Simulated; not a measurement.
# Hf3OF3: a trial structure relaxed, part 2 of 2

Aim: relax a trial structure of Hf3OF3 and see where it ends.

DFT PBE, scalar-relativistic, plane waves, PAW. Earlier steps stand in the parts before.

## Step 4: Relaxation on the finer mesh

The end of the coarse run is made exact in the group found at a tolerance of 0.06 Å and reduced to its primitive cell.

Input file input.yaml:

```yaml
crystal:
  lattice:
    - [4.6548830083, 0.0, 0.0]
    - [0.0, 4.6548830083, 0.0]
    - [0.0, 0.0, 4.6548830083]
  atoms:
    - { symbol: Hf, position: [0.5, 0.0, 0.5] }
    - { symbol: Hf, position: [0.5, 0.5, 0.0] }
    - { symbol: Hf, position: [0.0, 0.5, 0.5] }
    - { symbol: O, position: [0.5, 0.5, 0.5] }
    - { symbol: F, position: [0.0, 0.5, 0.0] }
    - { symbol: F, position: [0.0, 0.0, 0.5] }
    - { symbol: F, position: [0.5, 0.0, 0.0] }
basis:
  ecutwfc: 420
kpoints:
  mp_grid: { grid: [8, 8, 8] }
hamiltonian:
  xc: pbe
scf:
  occupations: { method: gaussian, width: 0.1 }
output:
  forces: true
  stress: true
  eigenvalues: true
  write_density: true
  write_potential: true
  elf: true
  volumetric_format: npy
relax:
  adjacent_minimum: "off"
  f_tol: 0.01
  max_steps: 80
  cell: { stress_tol: 0.05 }
```

The run is started by

```bash
$ dft run input.yaml --threads 1 --pin off --max-ram 2048MiB --backend cpu --events-out ev --progress --plain --runs-dir out
```

Standard output:

```text
Warning: RAYON_NUM_THREADS=1 ignored (pool sized by the plan → 1); use --threads N
Engine: dft, x86_64-unknown-linux-gnu
Pseudopotentials: kind: paw
Pseudopotential: Hf, paw, valence charge 26, recommended cutoff 420 eV (normal), Hf.paw
Pseudopotential: O, paw, valence charge 6, recommended cutoff 420 eV (normal), O.paw
Pseudopotential: F, paw, valence charge 7, recommended cutoff 420 eV (normal), F.paw
Functional definition: PBE
  parameter kappa = 0.804
  parameter beta = 0.06672455060314922
  exchange = pbe_x(kappa = kappa, mu = beta*pi^2/3)
  correlation = pbe_c(beta = beta)
Crystal: 7 atoms, lattice volume = 100.862 Å³
Basis set: ecut = 420 eV, 1935 PW (Γ), exchange–correlation on 64×64×64 points (8 copies of the dense FFT grid, shifted against one another)
Bands: 63, of which v1, the nominal top of the filled ones, is band 53 counted from 1 (52 counted from 0)
Symmetry: 48 space group operations
Space group: Pm-3m (ITA 221), of the structure as read, at distance tolerance 4.7e-5 Å
k-points: 35 of 512
Non-local potential: Hf, projectors of the file, l = 0: 3, l = 1: 2, l = 2: 2, l = 3: 3
Non-local potential: O, projectors of the file, l = 0: 2, l = 1: 2, l = 2: 1
Non-local potential: F, projectors of the file, l = 0: 2, l = 1: 2, l = 2: 1
PAW form: soft (Blöchl's): semilocal exchange-correlation on the pseudo side does not see the compensation charge
PAW one-centre angular grid: Hf, 590 points (default); XC on 64 Gauss nodes
PAW one-centre angular grid: O, 110 points (default); XC on 64 Gauss nodes
PAW one-centre angular grid: F, 110 points (default); XC on 64 Gauss nodes
Initial density: superposition of atomic densities (neutral atoms: chi_scale 0, normalization atom), corrected by the library's trained network
Initial wavefunctions: pseudopotential atomic-orbital guess
Functional: x = pbe(κ = 0.804, μ = 0.2195149727645171), c = pbe(β = 0.06672455060314922)
SCF iter   1: F=—  HF=-50157.651004 eV  |F-HF|=—  |Δ(HF+E_count)|=         —  Δρ=1.26e-2  dr2=2.00e-1  ethr=1.77e-3  ⟨swp⟩=4.7  Hψ=6804  notcnv=0
preconditioner: auto → LDOS  [metal: Δε(μ)=0.012 eV  Ē_g=17.694 eV  σ=0.100 eV  W_gap=0.07  n_scr=32 (ndim 8)  ℏωp=36.8 eV  f_vac=0.097  D(μ)=4.86/eV (n_scr^D=32)  β→1.0]
SCF iter   2: F=—  HF=-50157.591903 eV  |F-HF|=—  |Δ(HF+E_count)|=   5.91e-2  Δρ=5.84e-3  dr2=2.19e-2  ethr=1.91e-4  ⟨swp⟩=2.0  Hψ=4344  notcnv=0  defer=87
SCF iter   3: F=—  HF=-50157.592311 eV  |F-HF|=—  |Δ(HF+E_count)|=   4.08e-4  Δρ=1.53e-3  dr2=4.10e-3  ethr=2.09e-5  ⟨swp⟩=2.0  Hψ=3930  notcnv=0  defer=87
SCF iter   4: F=—  HF=-50157.592242 eV  |F-HF|=—  |Δ(HF+E_count)|=   6.90e-5  Δρ=9.09e-4  dr2=8.37e-4  ethr=3.90e-6  ⟨swp⟩=2.0  Hψ=3954  notcnv=0  defer=87
SCF iter   5: F=—  HF=-50157.591381 eV  |F-HF|=—  |Δ(HF+E_count)|=   8.62e-4  Δρ=2.95e-4  dr2=1.32e-4  ethr=7.97e-7  ⟨swp⟩=2.0  Hψ=3951  notcnv=0  defer=87
SCF iter   6: F=—  HF=-50157.591387 eV  |F-HF|=—  |Δ(HF+E_count)|=   6.07e-6  Δρ=9.90e-5  dr2=1.21e-5  ethr=1.25e-7  ⟨swp⟩=2.0  Hψ=2652  notcnv=0  defer=87
SCF iter   7: F=—  HF=-50157.591722 eV  |F-HF|=—  |Δ(HF+E_count)|=   3.36e-4  Δρ=3.86e-5  dr2=9.87e-7  ethr=1.15e-8  ⟨swp⟩=2.1  Hψ=3983  notcnv=0  defer=87
SCF iter   8: F=-50157.591722 eV  HF=-50157.591722 eV  |F-HF|=1.55e-8  |Δ(HF+E_count)|=   1.75e-7  Δρ=7.09e-6  dr2=2.32e-8  ethr=9.52e-11  ⟨swp⟩=13.2  Hψ=18321  notcnv=0
SCF 1 converged in 8 iterations: F = -50157.591722 eV  dr2 = 2.32e-8
relax step   1: F+E_penalty+E_count = -50157.59172240 eV  Δ(F+E_penalty+E_count) = +0.000e0 eV  max|allowed force component| = 7.445e-29 eV/Å  Δτ_max = 0.0000 Å  P = -0.715 GPa  Ω = 100.862 Å³  (8 SCF iters, dr2 threshold 1.00e-7 eV, accepted)
Crystal: 7 atoms, lattice volume = 100.122 Å³
Initial density: handed on by an earlier stage of this run
Initial wavefunctions: those handed on with the density
iter 1 solved again at ethr=4.23e-6 eV; its pass at ethr=3.10e-3 eV (dr2=4.44e-3 eV) is discarded
SCF iter   1: F=—  HF=-50157.596276 eV  |F-HF|=—  |Δ(HF+E_count)|=         —  Δρ=1.66e-3  dr2=4.45e-3  ethr=4.23e-6  ⟨swp⟩=2.0  Hψ=8958  notcnv=0
preconditioner: auto → LDOS  [metal: Δε(μ)=0.039 eV  Ē_g=17.750 eV  σ=0.100 eV  W_gap=0.21  n_scr=32 (ndim 8)  ℏωp=36.9 eV  f_vac=0.091  D(μ)=5.84/eV (n_scr^D=56)  β→1.0]
SCF iter   2: F=—  HF=-50157.594880 eV  |F-HF|=—  |Δ(HF+E_count)|=   1.40e-3  Δρ=7.10e-4  dr2=4.45e-4  ethr=4.23e-6  ⟨swp⟩=2.0  Hψ=2742  notcnv=0
SCF iter   3: F=—  HF=-50157.595372 eV  |F-HF|=—  |Δ(HF+E_count)|=   4.92e-4  Δρ=3.14e-4  dr2=1.05e-4  ethr=4.24e-7  ⟨swp⟩=2.0  Hψ=3622  notcnv=0
SCF iter   4: F=—  HF=-50157.595341 eV  |F-HF|=—  |Δ(HF+E_count)|=   3.10e-5  Δρ=1.42e-4  dr2=1.11e-5  ethr=1.00e-7  ⟨swp⟩=2.1  Hψ=4065  notcnv=0
SCF iter   5: F=—  HF=-50157.595326 eV  |F-HF|=—  |Δ(HF+E_count)|=   1.49e-5  Δρ=3.09e-5  dr2=7.55e-7  ethr=1.06e-8  ⟨swp⟩=2.1  Hψ=4072  notcnv=0
SCF iter   6: F=-50157.595326 eV  HF=-50157.595326 eV  |F-HF|=1.87e-8  |Δ(HF+E_count)|=   5.58e-7  Δρ=8.86e-6  dr2=8.13e-8  ethr=6.67e-10  ⟨swp⟩=10.6  Hψ=17823  notcnv=0
SCF 2 converged in 6 iterations: F = -50157.595326 eV  dr2 = 8.13e-8
relax step   2: F+E_penalty+E_count = -50157.59532624 eV  Δ(F+E_penalty+E_count) = -3.604e-3 eV  max|allowed force component| = 1.465e-29 eV/Å  Δτ_max = 0.0000 Å  P = +0.149 GPa  Ω = 100.122 Å³  energy of the carried Pulay correction = +2.284e-3 eV  (6 SCF iters, dr2 threshold 7.00e-7 eV, accepted)
Crystal: 7 atoms, lattice volume = 100.249 Å³
iter 1 solved again at ethr=1.14e-7 eV; its pass at ethr=3.10e-3 eV (dr2=1.20e-4 eV) is discarded
SCF iter   1: F=—  HF=-50157.594673 eV  |F-HF|=—  |Δ(HF+E_count)|=         —  Δρ=2.65e-4  dr2=1.20e-4  ethr=1.14e-7  ⟨swp⟩=2.0  Hψ=8953  notcnv=0
preconditioner: auto → LDOS  [metal: Δε(μ)=0.037 eV  Ē_g=17.746 eV  σ=0.100 eV  W_gap=0.20  n_scr=32 (ndim 8)  ℏωp=36.9 eV  f_vac=0.092  D(μ)=5.65/eV (n_scr^D=56)  β→1.0]
SCF iter   2: F=—  HF=-50157.594640 eV  |F-HF|=—  |Δ(HF+E_count)|=   3.33e-5  Δρ=1.15e-4  dr2=1.16e-5  ethr=1.14e-7  ⟨swp⟩=2.0  Hψ=2740  notcnv=0
SCF iter   3: F=—  HF=-50157.594993 eV  |F-HF|=—  |Δ(HF+E_count)|=   3.53e-4  Δρ=6.69e-5  dr2=3.62e-6  ethr=1.11e-8  ⟨swp⟩=2.0  Hψ=4061  notcnv=0
SCF iter   4: F=—  HF=-50157.594992 eV  |F-HF|=—  |Δ(HF+E_count)|=   6.44e-7  Δρ=2.05e-5  dr2=2.43e-7  ethr=3.45e-9  ⟨swp⟩=2.0  Hψ=4048  notcnv=0
SCF iter   5: F=-50157.594992 eV  HF=-50157.594992 eV  |F-HF|=1.03e-8  |Δ(HF+E_count)|=   3.42e-7  Δρ=5.48e-6  dr2=1.92e-8  ethr=5.28e-11  ⟨swp⟩=10.6  Hψ=19859  notcnv=0
SCF 3 converged in 5 iterations: F = -50157.594992 eV  dr2 = 1.92e-8
relax step   3: F+E_penalty+E_count = -50157.59499195 eV  Δ(F+E_penalty+E_count) = +3.343e-4 eV  max|allowed force component| = 1.249e-28 eV/Å  Δτ_max = 0.0000 Å  P = -0.002 GPa  Ω = 100.249 Å³  energy of the carried Pulay correction = +1.892e-3 eV  (5 SCF iters, dr2 threshold 5.55e-8 eV, accepted)
Initial wavefunctions: pseudopotential atomic-orbital guess (no wavefunctions were taken with the density)
iter 1 solved again at ethr=6.82e-8 eV; its pass at ethr=3.10e-3 eV (dr2=7.16e-5 eV) is discarded
SCF iter   1: F=—  HF=-50157.592711 eV  |F-HF|=—  |Δ(HF+E_count)|=         —  Δρ=7.25e-5  dr2=1.26e-6  ethr=6.82e-8  ⟨swp⟩=4.0  Hψ=13708  notcnv=0
preconditioner: auto → LDOS  [metal: Δε(μ)=0.039 eV  Ē_g=17.746 eV  σ=0.100 eV  W_gap=0.21  n_scr=32 (ndim 8)  ℏωp=36.9 eV  f_vac=0.092  D(μ)=5.68/eV (n_scr^D=56)  β→1.0]
SCF iter   2: F=—  HF=-50157.593062 eV  |F-HF|=—  |Δ(HF+E_count)|=   3.51e-4  Δρ=5.73e-5  dr2=1.49e-6  ethr=1.20e-9  ⟨swp⟩=3.4  Hψ=5306  notcnv=0
SCF iter   3: F=—  HF=-50157.593062 eV  |F-HF|=—  |Δ(HF+E_count)|=   3.50e-7  Δρ=1.81e-5  dr2=1.50e-7  ethr=1.20e-9  ⟨swp⟩=2.0  Hψ=4038  notcnv=0
SCF iter   4: F=—  HF=-50157.593062 eV  |F-HF|=—  |Δ(HF+E_count)|=   1.10e-8  Δρ=9.78e-6  dr2=5.13e-8  ethr=1.43e-10  ⟨swp⟩=2.0  Hψ=4037  notcnv=0
SCF iter   5: F=—  HF=-50157.593062 eV  |F-HF|=—  |Δ(HF+E_count)|=   4.15e-9  Δρ=1.50e-6  dr2=1.26e-9  ethr=4.89e-11  ⟨swp⟩=2.0  Hψ=4041  notcnv=0
SCF iter   6: F=—  HF=-50157.593062 eV  |F-HF|=—  |Δ(HF+E_count)|=  4.95e-10  Δρ=5.59e-7  dr2=3.23e-10  ethr=1.20e-12  ⟨swp⟩=2.0  Hψ=3949  notcnv=0
SCF iter   7: F=-50157.593062 eV  HF=-50157.593062 eV  |F-HF|=2.18e-11  |Δ(HF+E_count)|=  5.09e-11  Δρ=1.80e-7  dr2=2.88e-11  ethr=1.00e-12  ⟨swp⟩=5.7  Hψ=12390  notcnv=0
SCF 4 converged in 7 iterations: F = -50157.593062 eV  dr2 = 2.88e-11
relax step   4: F+E_penalty+E_count = -50157.59306155 eV  Δ(F+E_penalty+E_count) = +1.930e-3 eV  max|allowed force component| = 6.131e-29 eV/Å  Δτ_max = 0.0000 Å  P = -0.036 GPa  Ω = 100.249 Å³  stress off target by 3.64e-2 GPa  SCF on the basis re-selected at this cell (its energy is not comparable with the rows above)  (7 SCF iters)
basis re-selected at this cell: Δ(F+E_penalty+E_count) = +1.930e-3 eV, ΔP = -0.035 GPa vs the last step (what re-selecting the basis moved, of the pressure what is left beyond the Pulay correction that the steps carried, after the strain that the cell walked since its last selection, with what the two solves' SCF thresholds leave and, on support functions, any second-order correction that the steps lacked; it is no measure of the basis error at this ecutwfc). This SCF's stress stands 3.64e-2 GPa from its target on what of the cell is left free (relax.cell.stress_tol is 5.00e-2 GPa) and its largest allowed force component is 6.13e-29 eV/Å (relax.f_tol is 1.00e-2 eV/Å): within both
SCF converged after 7 iterations
Free energy (F): -50157.593062 eV
Harris-Foulkes:  -50157.593062 eV  (|F-HF|=2.18e-11)
Internal energy: -50157.564667 eV  (E = F + TS)
E sigma→0 (E₀):  -50157.578864 eV
Entropy (-TS):   -0.028394 eV (-4.056 meV/atom)
Fermi energy:    17.321691 eV
--- Per-component energies (eV) ---
  E_band       = -146.882110
  E_kinetic    = 2065.934146
  E_local      = -19023.699112  (includes V_loc(G=0)·N_el)
  E_nonlocal   = -3467.570191
  E_hartree    = 8711.710734
  E_xc         = -1209.876082
  E_vxc        = -1195.936840  (∫ρ·V_xc dr)
  E_paw        = -21535.360337  (= ΣΔE_a)
  E_vpaw       = 4050.959675  (= ΣTr[D̂ρ^β])
  E_aug_tail   = 0.008550  (compensation charges beyond the density's cutoff)
  E_ewald      = -15698.712374
  E_smearing   = -0.028394  (= −TS)
  E_closure    = 0.000000  (closes the sum)
  Σ components = -50157.593062   (vs F -50157.593062, Δ=0.00e0)
--- Forces (eV/Å), atoms counted from 1 ---
  atom   1  Hf     0.00000000     0.00000000     0.00000000
  atom   2  Hf     0.00000000     0.00000000     0.00000000
  atom   3  Hf     0.00000000     0.00000000    -0.00000000
  atom   4  O      0.00000000    -0.00000000     0.00000000
  atom   5  F     -0.00000000     0.00000000     0.00000000
  atom   6  F      0.00000000     0.00000000     0.00000000
  atom   7  F      0.00000000    -0.00000000     0.00000000
  max |Σ_I F_I| component: 2.78e-28 eV/Å
--- Stress (GPa, compression-positive) ---
       -0.036387       0.000000      -0.000000
        0.000000      -0.036387       0.000000
       -0.000000       0.000000      -0.036387
  P = ⅓ Tr σ = -0.0364 GPa (-0.364 kbar)
--- Band table (eV; the first three rows and the last of 35) ---
  k-point 0: bands = ["-46.4312", "-46.3913", "-46.3913", "-15.3377", "-15.3377", "-15.3377", "-15.1519", "-15.1519", "-15.1519", "-14.8815", "-14.8815", "-14.8815", "-10.1762", "-10.0387", "-10.0387", "-4.4511", "3.5507", "3.5507", "3.5507", "3.5701", "3.5701", "3.5701", "3.6363", "3.6363", "3.6363", "3.6572", "3.6572", "3.6572", "3.6602", "3.6811", "3.6811", "3.6811", "3.6892", "3.6892", "3.6892", "3.7016", "3.7016", "8.1181", "8.1181", "8.1181", "8.5169", "8.5169", "8.5169", "9.2249", "9.2249", "9.2249", "10.7762", "10.7762", "10.7762", "14.3169", "14.3169", "14.3169", "14.3942", "18.0456", "18.0456", "18.1509", "18.1509", "18.1509", "19.2513", "19.6286", "19.6286", "20.3855", "21.5302"]
  k-point 1: bands = ["-46.4298", "-46.3926", "-46.3913", "-15.3387", "-15.3293", "-15.3293", "-15.1688", "-15.1544", "-15.1544", "-14.9061", "-14.8876", "-14.8876", "-10.1468", "-10.0268", "-10.0000", "-4.4068", "3.5520", "3.5520", "3.5543", "3.5701", "3.5701", "3.5743", "3.6378", "3.6378", "3.6384", "3.6573", "3.6573", "3.6574", "3.6615", "3.6810", "3.6810", "3.6824", "3.6885", "3.6885", "3.6889", "3.7001", "3.7016", "7.9883", "8.1228", "8.1228", "8.3536", "8.4966", "8.4966", "9.1660", "9.1966", "9.1966", "10.4736", "10.7176", "10.7176", "14.3647", "14.5532", "14.5532", "14.6580", "18.0267", "18.1105", "18.1965", "18.2153", "18.2153", "19.3051", "19.7019", "19.7469", "20.4627", "20.9332"]
  k-point 2: bands = ["-46.4261", "-46.3963", "-46.3912", "-15.3392", "-15.3067", "-15.3067", "-15.2086", "-15.1623", "-15.1623", "-14.9664", "-14.9030", "-14.9030", "-10.1029", "-9.9717", "-9.9066", "-4.2981", "3.5555", "3.5555", "3.5640", "3.5695", "3.5695", "3.5856", "3.6415", "3.6415", "3.6444", "3.6564", "3.6579", "3.6579", "3.6651", "3.6802", "3.6802", "3.6852", "3.6868", "3.6868", "3.6893", "3.6959", "3.7015", "7.6654", "7.9813", "8.1358", "8.1358", "8.4467", "8.4467", "9.0503", "9.1295", "9.1295", "9.8621", "10.5947", "10.5947", "14.4908", "15.1829", "15.1829", "15.2364", "17.7262", "18.0251", "18.3431", "18.3431", "18.5188", "19.3834", "19.7441", "19.9848", "19.9848", "20.1087"]
  k-point 34: bands = ["-46.4042", "-46.4042", "-46.4042", "-15.5701", "-15.5701", "-15.5701", "-15.5005", "-14.9929", "-14.9929", "-14.9929", "-14.8118", "-14.8118", "-9.5716", "-9.5716", "-9.5716", "-3.5541", "3.5964", "3.5964", "3.5964", "3.5985", "3.5985", "3.5985", "3.6421", "3.6421", "3.6627", "3.6627", "3.6627", "3.6920", "3.6920", "3.6928", "3.6928", "3.6928", "3.6979", "3.7072", "3.7072", "3.7072", "3.7100", "6.7505", "6.7505", "6.7505", "7.4785", "7.4785", "7.4785", "7.6479", "8.9636", "8.9636", "8.9636", "9.3646", "9.3646", "17.1394", "17.8221", "17.8221", "17.8221", "19.0640", "19.0640", "19.0640", "19.5995", "19.5995", "20.1881", "20.1881", "20.1881", "20.5469", "22.1194"]
--- Relaxed structure (3 steps of the walk, 3 accepted, 1 SCFs on fresh bases) ---
  F+E_penalty+E_count = -50157.59306155 eV   max|allowed force component| = 6.131e-29 eV/Å   (the final SCF, on the basis selected at the relaxed cell)
  cell:  # Å, volume = 100.2489 Å³
    - [4.645436830581208, -5.456801509097168e-34, -3.209883240645393e-35]
    - [-5.456801509097168e-34, 4.645436830581208, -5.135813185032629e-34]
    - [-3.209883240645393e-35, -5.135813185032629e-34, 4.645436830581208]
  atoms:
    - { symbol: Hf, position: [0.49999999999999994, 8.297391293054959e-39, 0.49999999999999994] }
    - { symbol: Hf, position: [0.49999999999999994, 0.49999999999999994, 2.284788915378551e-39] }
    - { symbol: Hf, position: [3.607561798849537e-40, 0.49999999999999994, 0.49999999999999994] }
    - { symbol: O, position: [0.49999999999999994, 0.49999999999999994, 0.49999999999999994] }
    - { symbol: F, position: [-1.1423944604636052e-38, 0.49999999999999994, -2.7657970997412332e-39] }
    - { symbol: F, position: [-2.8259231313346046e-38, 8.297391283646827e-39, 0.49999999999999994] }
    - { symbol: F, position: [0.49999999999999994, 3.2468052920580633e-39, -2.7657971028844045e-39] }
```

Run time: 49 s. Hardware: 1 thread of AMD EPYC 7R43 (Zen 3), shared host; peak memory 0.55 GiB.

Relaxation path:

```
step  energy from step 1 (eV/cell)  largest force component (eV/Å)  pressure (GPa)  volume (Å³)
   1                        0.0000                          0.0000           -0.72       100.86
   2                       -0.0036                          0.0000            0.15       100.12
   3                       -0.0033                          0.0000            0.00       100.25
   4                       -0.0013                          0.0000           -0.04       100.25
```

Step 1 is the start. Step 4 repeats the geometry before it on a plane-wave basis chosen anew for that cell, so its energy need not be comparable with the rows above.

|  | before | after | change |
| --- | --- | --- | --- |
| a (Å) | 4.655 | 4.645 | -0.2 % |
| b (Å) | 4.655 | 4.645 | -0.2 % |
| c (Å) | 4.655 | 4.645 | -0.2 % |
| volume (Å³/atom) | 14.41 | 14.32 | -0.6 % |
| shortest distance (Å) | 2.327 | 2.323 | -0.2 % |
| space group (0.01 Å) | Pm-3m | Pm-3m | same |

Forces and stress were held to the start's 48 operations: a distortion of lower symmetry was not tested.

Density in a lattice plane of the grid's cell (edges 4.65 and 4.65 Å, at 0.500 of the third edge), which holds Hf and O and F.

Values in e/Å³, 12 rows by 12 columns:
```
 6.21  2.75  0.54  0.26  1.57  9.79 18.52  9.79  1.57  0.26  0.54  2.75
 0.83  0.54  0.23  0.19  0.43  1.58  2.70  1.58  0.43  0.19  0.23  0.54
 0.32  0.26  0.19  0.17  0.21  0.30  0.37  0.30  0.21  0.17  0.19  0.26
 2.70  1.57  0.43  0.21  0.29  0.61  0.89  0.61  0.29  0.21  0.43  1.57
18.52  9.79  1.58  0.30  0.61  2.45  4.59  2.45  0.61  0.30  1.58  9.79
35.44 18.52  2.70  0.37  0.89  4.59  7.64  4.59  0.89  0.37  2.70 18.52
18.52  9.79  1.58  0.30  0.61  2.45  4.59  2.45  0.61  0.30  1.58  9.79
 2.70  1.57  0.43  0.21  0.29  0.61  0.89  0.61  0.29  0.21  0.43  1.57
 0.32  0.26  0.19  0.17  0.21  0.30  0.37  0.30  0.21  0.17  0.19  0.26
 0.83  0.54  0.23  0.19  0.43  1.58  2.70  1.58  0.43  0.19  0.23  0.54
 6.21  2.75  0.54  0.26  1.57  9.79 18.52  9.79  1.57  0.26  0.54  2.75
14.05  6.21  0.83  0.32  2.70 18.52 35.44 18.52  2.70  0.32  0.83  6.21
```
Columns run along the first of these edges and rows up along the second, over one cell in 12 and 12 even steps from the bottom left corner. Atoms in the plane (fractional): Hf at (0.50, 0.00), Hf at (0.00, 0.50), O at (0.50, 0.50), F at (1.00, 1.00).

ELF in the same plane.

Values, 12 rows by 12 columns:
```
0.75 0.79 0.50 0.07 0.47 0.82 0.83 0.82 0.47 0.07 0.50 0.79
0.67 0.50 0.19 0.12 0.21 0.45 0.51 0.45 0.21 0.12 0.19 0.50
0.05 0.07 0.12 0.20 0.14 0.09 0.07 0.09 0.14 0.20 0.12 0.07
0.55 0.47 0.21 0.14 0.30 0.60 0.73 0.60 0.30 0.14 0.21 0.47
0.83 0.82 0.45 0.09 0.60 0.81 0.73 0.81 0.60 0.09 0.45 0.82
0.75 0.83 0.51 0.07 0.73 0.73 0.25 0.73 0.73 0.07 0.51 0.83
0.83 0.82 0.45 0.09 0.60 0.81 0.73 0.81 0.60 0.09 0.45 0.82
0.55 0.47 0.21 0.14 0.30 0.60 0.73 0.60 0.30 0.14 0.21 0.47
0.05 0.07 0.12 0.20 0.14 0.09 0.07 0.09 0.14 0.20 0.12 0.07
0.67 0.50 0.19 0.12 0.21 0.45 0.51 0.45 0.21 0.12 0.19 0.50
0.75 0.79 0.50 0.07 0.47 0.82 0.83 0.82 0.47 0.07 0.50 0.79
0.41 0.75 0.67 0.05 0.55 0.83 0.75 0.83 0.55 0.05 0.67 0.75
```
Columns run along the first of these edges and rows up along the second, over one cell in 12 and 12 even steps from the bottom left corner. Atoms in the plane (fractional): Hf at (0.50, 0.00), Hf at (0.00, 0.50), O at (0.50, 0.50), F at (1.00, 1.00).

Both are smooth fields of the valence electrons: close to the nuclei they are not physical.

Outside the cores ELF peaks at 0.83 in the shell around F, 0.6 Å from F; 0.81 in the shell around O, 0.6 Å from O; 0.51 between the atoms, 2.0 Å from O.

## Step 5: Summary of results

The summary covers parts 1 to 2. Changes of volume or cell count from the first structure of part 1.

| quantity | value |
| --- | --- |
| symmetry at the end (tolerance 0.05 Å) | space group Pm-3m (No. 221) |
| conventional cell | a = 4.645 Å, b = 4.645 Å, c = 4.645 Å, α = 90.00°, β = 90.00°, γ = 90.00° |
| volume | 14.32 Å³/atom |
| energy over the elements (uncorrected; H, N, O, F and Cl as molecules) | -1.68 eV/atom |
| gap on the mesh | none (metal) |

In words: The space group Pm-3m (No. 221) is kept, and the volume per atom grows by 20.5 % from the first guess. A negative formation energy is needed for stability but isn't enough; other structures and compounds were not set against it here. No finished test with a distortion of lower symmetry is shown, so the end may be a saddle point. Spin-orbit coupling is left out for Hf. Spin polarisation is off in the runs that give these values; a magnetic solution could lie lower.
